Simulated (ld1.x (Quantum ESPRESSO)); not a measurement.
**How the rcutus of the p waves shapes a PAW potential for Fr**

One potential is built and tested. Then the rcutus of the p waves is changed, to learn what it costs or gains.

Program: ld1.x (Quantum ESPRESSO) 7.5. Reference atom: PBEsol, scalar-relativistic, spherical and spin-unpolarised. All values are calculated.

3 further runs of the same task are left out: 2 that didn't finish, 1 set aside as unsound or not needed.

## 1. Starting point

The settings as typed:

- element: francium (Fr, Z = 87)
- type: PAW
- frozen core: [Xe] 4f14 5d10
- valence charge: 9
- reference configuration: 6s2 6p6 7s1 7p0
- partial waves: 6s (bound): rcut 2.55, rcutus 3.00 bohr; 7s (bound): rcut 2.55, rcutus 3.00 bohr; 6p (bound): rcut 3.50, rcutus 4.40 bohr; 7p (bound, empty): rcut 3.50, rcutus 4.40 bohr; 6d channel at -0.15 Ry: rcut 3.10, rcutus 3.90 bohr
- local potential: all-electron potential smoothed inside 4.20 bohr (lloc = -1)
- core correction: Bessel-smoothed model core, default radius (core density twice the valence density)
- augmentation charge: BESSEL, radius 2.10 bohr

The nodes and maxima of the atom's own shells, from an earlier all-electron run, set the scale for the radii.

All-electron outer shells of the reference configuration (PBEsol, scalar-relativistic, ld1.x):

```json
{"shell": "5d", "level (eV)": "-57.61", "outermost node (bohr)": "0.47", "outermost maximum (bohr)": "0.90"}
{"shell": "6s", "level (eV)": "-28.53", "outermost node (bohr)": "0.88", "outermost maximum (bohr)": "1.58"}
{"shell": "6p", "level (eV)": "-12.24", "outermost node (bohr)": "1.01", "outermost maximum (bohr)": "1.93"}
{"shell": "7s", "level (eV)": "-2.17", "outermost node (bohr)": "2.12", "outermost maximum (bohr)": "4.58"}
{"shell": "7p", "level (eV)": "-0.58", "outermost node (bohr)": "2.81", "outermost maximum (bohr)": "6.92"}
{"shell": "6d", "level (eV)": "-0.21", "outermost node (bohr)": "1.29", "outermost maximum (bohr)": "4.75"}
```

## 2. The first potential

The input, Fr.in:

```
 &input
   title='Fr', zed=87., rel=1, dft='PBESOL', iswitch=3,
   config='[Rn] 6d-2 7s1 7p0',
   nld=3, rlderiv=4.75, eminld=-4.0, emaxld=5.0, deld=0.02
 /
 &inputp
   pseudotype=3, lpaw=.true., tm=.true., lloc=-1, rcloc=4.20,
   nlcc=.true., new_core_ps=.true.,
   which_augfun='BESSEL', rmatch_augfun=2.10,
   file_pseudopw='Fr.UPF', file_wfcaegen='ae.wfc', file_wfcncgen='nc.wfc', file_beta='beta', file_chi='chi', file_wfcusgen='us.wfc'
 /
5
6S  1  0   2.00   0.00  2.55  3.00  0.0
7S  2  0   1.00   0.00  2.55  3.00  0.0
6P  2  1   6.00   0.00  3.50  4.40  0.0
7P  3  1   0.00   0.00  3.50  4.40  0.0
6D  3  2  -2.00  -0.15  3.10  3.90  0.0
 &test
   configts(1)='6s2 6p6 7s1 7p0'
 /
```

Run with:

```bash
$ ld1.x < Fr.in > Fr.out
```

Output in Fr.out (without the banner and most projector matrices):

```text
     Program LD1 v.7.5

     !!!!!!!!!!!!!!!!!!! WARNING !!!!!!!!!!!!!!!!!!!!!!!
     Message from routine ld1_readin:
     US requires at least two energies per channel 6D
     !!!!!!!!!!!!!!!!!!!!!!!!!!!!!!!!!!!!!!!!!!!!!!!!!!!
     --------------------------- All-electron run ----------------------------

     Fr
     scalar relativistic calculation

     atomic number is 87.00
     dft =PBESOL   lsd =0 sic =0 latt =0  beta=0.20 tr2=1.0E-14
     Exchange-correlation= PBESOL
                           (   1   4  10   8   0   0   0)
     mesh =1287 r(mesh) = 100.39294 a.u. xmin = -7.00 dx = 0.01250
     1 Ry =  13.60569312 eV, c = 137.03599908

     n l     nl                  e(Ry)          e(Ha)          e(eV)
     1 0     1S 1( 2.00)     -7451.7840     -3725.8920   -101386.6864
     2 0     2S 1( 2.00)     -1363.2261      -681.6130    -18547.6355
     2 1     2P 1( 6.00)     -1151.9427      -575.9714    -15672.9794
     3 0     3S 1( 2.00)      -336.2541      -168.1271     -4574.9704
     3 1     3P 1( 6.00)      -276.7403      -138.3701     -3765.2434
     4 0     4S 1( 2.00)       -81.3250       -40.6625     -1106.4828
     4 1     4P 1( 6.00)       -61.8541       -30.9270      -841.5672
     3 2     3D 1(10.00)      -220.7586      -110.3793     -3003.5732
     5 0     5S 1( 2.00)       -16.3012        -8.1506      -221.7893
     5 1     5P 1( 6.00)       -10.5473        -5.2736      -143.5033
     4 2     4D 1(10.00)       -40.8050       -20.4025      -555.1806
     6 0     6S 1( 2.00)        -2.0971        -1.0486       -28.5326
     5 2     5D 1(10.00)        -4.2346        -2.1173       -57.6147
     4 3     4F 1(14.00)       -17.9501        -8.9751      -244.2237
     6 1     6P 1( 6.00)        -0.8999        -0.4500       -12.2441
     7 0     7S 1( 1.00)        -0.1595        -0.0797        -2.1695
     7 1     7P 1( 0.00)        -0.0427        -0.0213        -0.5806

     final scf error:  6.4E-15 reached in  26 iterations

     Etot =  -48504.842411 Ry,  -24252.421205 Ha, -659942.000817 eV

     Ekin =   55887.821565 Ry,   27943.910782 Ha,  760392.549519 eV
     Encl = -121898.594603 Ry,  -60949.297302 Ha,-1658514.870294 eV
     Eh   =   18349.376926 Ry,    9174.688463 Ha,  249655.991458 eV
     Exc  =    -843.446298 Ry,    -421.723149 Ha,  -11475.671500 eV

     normalization and overlap integrals

     s(1S/1S) =  1.000000  <r> =   0.0148  <r2> =    0.0003  r(max) =   0.0090
     s(2S/2S) =  1.000000  <r> =   0.0622  <r2> =    0.0046  r(max) =   0.0528
     s(2P/2P) =  1.000000  <r> =   0.0572  <r2> =    0.0040  r(max) =   0.0443
     s(3S/3S) =  1.000000  <r> =   0.1605  <r2> =    0.0295  r(max) =   0.1491
     s(3P/3P) =  1.000000  <r> =   0.1635  <r2> =    0.0310  r(max) =   0.1491
     s(4S/4S) =  1.000000  <r> =   0.3502  <r2> =    0.1383  r(max) =   0.3317
     s(4P/4P) =  1.000000  <r> =   0.3752  <r2> =    0.1598  r(max) =   0.3531
     s(3D/3D) =  1.000000  <r> =   0.1484  <r2> =    0.0258  r(max) =   0.1220
     s(5S/5S) =  1.000000  <r> =   0.7495  <r2> =    0.6281  r(max) =   0.7023
     s(5P/5P) =  1.000000  <r> =   0.8475  <r2> =    0.8071  r(max) =   0.7859
     s(4D/4D) =  1.000000  <r> =   0.3915  <r2> =    0.1765  r(max) =   0.3576
     s(6S/6S) =  1.000000  <r> =   1.7607  <r2> =    3.4774  r(max) =   1.5826
     s(5D/5D) =  1.000000  <r> =   1.0345  <r2> =    1.2223  r(max) =   0.9018
     s(4F/4F) =  1.000000  <r> =   0.3972  <r2> =    0.1864  r(max) =   0.3156
     s(6P/6P) =  1.000000  <r> =   2.2575  <r2> =    5.7904  r(max) =   1.9330
     s(7S/7S) =  1.000000  <r> =   5.4863  <r2> =   34.3254  r(max) =   4.5795
     s(7P/7P) =  1.000000  <r> =   8.4940  <r2> =   83.0219  r(max) =   6.9178

     ------------------------ End of All-electron run ------------------------

     --------------------- Generating PAW atomic setup --------------------

      Generating local potential from pseudized AE potential:
      Matching radius rcloc =   4.2000

      Local pseudo, rcloc= 4.196 Estimated cut-off energy=     1.40 Ry

      Computing core charge for nlcc:

       r > 1.40 : true rho core
      Core charge pseudized with two Bessel functions
      Integrated core pseudo-charge :  22.73
      Wfc-us  6S rcutus= 3.032  Estimated cut-off energy=     6.13 Ry
      Wfc-us  7S rcutus= 3.032  Estimated cut-off energy=    12.41 Ry
      Wfc-us  6P rcutus= 4.411  Estimated cut-off energy=     4.54 Ry
      Wfc-us  7P rcutus= 4.411  Estimated cut-off energy=     8.50 Ry
      Wfc-us  6D rcutus= 3.893  Estimated cut-off energy=     7.05 Ry

     Required augmentation: BESSEL   radius:    2.100000
     Suggested rho cutoff for augmentation:  22.31 Ry

     Estimated PAW energy = -873.109671 Ryd

     The PAW screened D coefficients
    -0.55178     0.18716     0.00000     0.00000     0.00000
     0.18716    -0.00847     0.00000     0.00000     0.00000
     0.00000     0.00000    -0.72066     0.03543     0.00000
     0.00000     0.00000     0.03543    -0.12774     0.00000
     0.00000     0.00000     0.00000     0.00000    -0.02418

     The PAW descreened D coefficients (US)
    -0.45221    -0.39377     0.00000     0.00000     0.00000
    -0.39377    -0.44012     0.00000     0.00000     0.00000
     0.00000     0.00000     1.63246    -0.57192     0.00000
     0.00000     0.00000    -0.57192    -1.03376     0.00000
     0.00000     0.00000     0.00000     0.00000    -0.00238

     ------------------- End of pseudopotential generation -------------------

     [... the all-electron block is printed once more ...]


     Computing logarithmic derivative in   4.72497
     Computing logarithmic derivative in   4.72497
     Computing the partial wave expansion
     R is outside the sphere for l=    0 j= 0.00
     R is outside the sphere for l=    0 j= 0.00
     R is outside the sphere for l=    1 j= 0.00
     R is outside the sphere for l=    1 j= 0.00
     R is outside the sphere for l=    2 j= 0.00

     ---------------------- Testing the pseudopotential ----------------------

     Fr
     scalar relativistic calculation

     atomic number is 87.00   valence charge is  9.00
     dft = SLA  PW   PSX  PSC   lsd =0 sic =0 latt =0  beta=0.20 tr2=1.0E-14
     mesh =1287 r(mesh) = 100.39294 xmin = -7.00 dx = 0.01250

     n l     nl             e AE (Ry)        e PS (Ry)    De AE-PS (Ry)
     1 0     6S   1( 2.00)       -2.09711       -2.09710       -0.00001
     2 1     6P   1( 6.00)       -0.89992       -0.89991       -0.00001
     2 0     7S   1( 1.00)       -0.15946       -0.15945       -0.00000
     3 1     7P   1( 0.00)       -0.04267       -0.04267       -0.00000

     eps = 4.0E-15  iter =  9

     Etot =  -48504.842411 Ry,  -24252.421205 Ha, -659942.000817 eV
     Etotps =  -873.109669 Ry,    -436.554834 Ha,  -11879.262213 eV

     Ekin =      86.096834 Ry,      43.048417 Ha,    1171.407099 eV
     Encl =    -146.310357 Ry,     -73.155178 Ha,   -1990.653816 eV
     Ehrt =      30.550194 Ry,      15.275097 Ha,     415.656569 eV
     Ecxc =    -843.446340 Ry,    -421.723170 Ha,  -11475.672064 eV
     (Ecc =     -50.447159 Ry,     -25.223580 Ha,    -686.368571 eV)

     ---------------------- End of pseudopotential test ----------------------
```

It took 1.7 s on 1 thread of Neoverse-V1, shared host. This counts the later configuration tests of the new file too.

All-electron and pseudo partial waves u(r) = r·R(r), from the program's wave files:

```csv
r (bohr),7s AE,7s PS,7p AE,7p PS
0.220,0.0611,0.1865,0.0296,0.0203
0.440,-0.0513,0.3464,-0.0079,0.0779
0.660,-0.1224,0.4580,-0.0819,0.1634
0.880,0.0147,0.5091,-0.0401,0.2628
1.100,0.1527,0.4984,0.0389,0.3601
1.320,0.2132,0.4345,0.1027,0.4400
1.540,0.2010,0.3332,0.1372,0.4904
1.760,0.1412,0.2128,0.1446,0.5038
1.980,0.0573,0.0901,0.1316,0.4791
2.200,-0.0341,-0.0232,0.1049,0.4202
2.420,-0.1228,-0.1213,0.0699,0.3360
2.640,-0.2030,-0.2035,0.0307,0.2376
2.860,-0.2721,-0.2723,-0.0101,0.1364
3.080,-0.3295,-0.3295,-0.0506,0.0421
3.300,-0.3755,-0.3755,-0.0896,-0.0387
3.520,-0.4111,-0.4111,-0.1265,-0.1035
3.740,-0.4376,-0.4376,-0.1608,-0.1530
3.960,-0.4562,-0.4562,-0.1924,-0.1909
4.180,-0.4681,-0.4681,-0.2213,-0.2213
4.400,-0.4745,-0.4745,-0.2476,-0.2476
4.620,-0.4762,-0.4762,-0.2713,-0.2713
4.840,-0.4740,-0.4740,-0.2924,-0.2924
5.060,-0.4685,-0.4685,-0.3112,-0.3112
5.280,-0.4602,-0.4602,-0.3274,-0.3274
5.500,-0.4495,-0.4495,-0.3413,-0.3413
5.720,-0.4369,-0.4369,-0.3529,-0.3529
```

## 3. Testing the new file in other configurations

The input, Fr.test.in:

```
 &input
   title='Fr', zed=87., rel=1, dft='PBESOL', iswitch=2,
   config='[Rn] 6d-2 7s1 7p0'
 /
 &test
   file_pseudo='Fr.UPF', nconf=6,
   configts(1)='6s2 6p6 7s1 7p0',
   configts(2)='6s2 6p6 7s0 7p0',
   configts(3)='6s2 6p6 7s0.5 7p0',
   configts(4)='6s2 6p6 7s0 7p1',
   configts(5)='6s1 6p6 7s1 7p0',
   configts(6)='6s2 6p5 7s1 7p0'
 /
```

Run with:

```bash
$ ld1.x < Fr.test.in > Fr.test.out
```

Fr.test.out, the pseudopotential blocks, each with the warnings that came before it:

```text
     ---------------------- Testing the pseudopotential ----------------------

     Fr
     scalar relativistic calculation

     atomic number is 87.00   valence charge is  9.00
     dft =SLA  PW   PSX  PSC   lsd =0 sic =0 latt =0  beta=0.20 tr2=1.0E-14
     mesh =1287 r(mesh) = 100.39294 xmin = -7.00 dx = 0.01250

     n l     nl             e AE (Ry)        e PS (Ry)    De AE-PS (Ry)
     1 0     6S   1( 2.00)       -2.09711       -2.09710       -0.00001
     2 1     6P   1( 6.00)       -0.89992       -0.89991       -0.00001
     2 0     7S   1( 1.00)       -0.15946       -0.15945       -0.00000
     3 1     7P   1( 0.00)       -0.04267       -0.04267       -0.00000

     eps = 1.6E-15  iter =  7

     Etot =  -48504.842411 Ry,  -24252.421205 Ha, -659942.000822 eV
     Etotps =  -873.109669 Ry,    -436.554835 Ha,  -11879.262225 eV

     Ekin =      86.096833 Ry,      43.048417 Ha,    1171.407090 eV
     Encl =    -146.310357 Ry,     -73.155179 Ha,   -1990.653820 eV
     Ehrt =      30.550194 Ry,      15.275097 Ha,     415.656570 eV
     Ecxc =    -843.446340 Ry,    -421.723170 Ha,  -11475.672065 eV
     (Ecc =     -50.447159 Ry,     -25.223580 Ha,    -686.368571 eV)

     ---------------------- End of pseudopotential test ----------------------

     Warning: n=1, l=0 expected 0 nodes, found 1
     ---------------------- Testing the pseudopotential ----------------------

     Fr
     [...]
     n l     nl             e AE (Ry)        e PS (Ry)    De AE-PS (Ry)
     1 0     6S   1( 2.00)       -2.48527       -2.48033       -0.00494
     2 1     6P   1( 6.00)       -1.28238       -1.27777       -0.00460
     2 0     7S   1( 0.00)       -0.42902       -0.42872       -0.00030
     3 1     7P   1( 0.00)       -0.23934       -0.24704        0.00770  !

     eps = 3.0E-15  iter = 15

     Etot =  -48504.550557 Ry,  -24252.275278 Ha, -659938.029943 eV
     Etotps =  -872.818082 Ry,    -436.409041 Ha,  -11875.294975 eV
     dEtot_ae =       0.291854 Ry
     dEtot_ps =       0.291587 Ry,   Delta E=       0.000267 Ry

     [...]
     ---------------------- End of pseudopotential test ----------------------

     ---------------------- Testing the pseudopotential ----------------------

     Fr
     [...]
     n l     nl             e AE (Ry)        e PS (Ry)    De AE-PS (Ry)
     1 0     6S   1( 2.00)       -2.27944       -2.27764       -0.00180
     2 1     6P   1( 6.00)       -1.08030       -1.07865       -0.00165
     2 0     7S   1( 0.50)       -0.28960       -0.28929       -0.00030
     3 1     7P   1( 0.00)       -0.14168       -0.14259        0.00091

     eps = 6.4E-15  iter = 13

     Etot =  -48504.730647 Ry,  -24252.365323 Ha, -659940.480193 eV
     Etotps =  -872.997971 Ry,    -436.498986 Ha,  -11877.742492 eV
     dEtot_ae =       0.111764 Ry
     dEtot_ps =       0.111698 Ry,   Delta E=       0.000066 Ry

     [...]
     ---------------------- End of pseudopotential test ----------------------
```

3 tests gave no usable energy difference (6s2 6p6 7s0 7p1; 6s1 6p6 7s1 7p0; 6s2 6p5 7s1 7p0); the test run stopped with "negative rho".

The tests as a table, with energies relative to 6s2 6p6 7s1 7p0. A star marks tests that logged a warning.

| valence configuration | charge | ΔE all-electron (eV) | error AE − PS (meV) |
| --- | --- | --- | --- |
| 6s2 6p6 7s0 7p0 * | +1 | 3.971 | +3.6 |
| 6s2 6p6 7s0.5 7p0 | +0.5 | 1.521 | +0.9 |

[end of part 1 of 2]
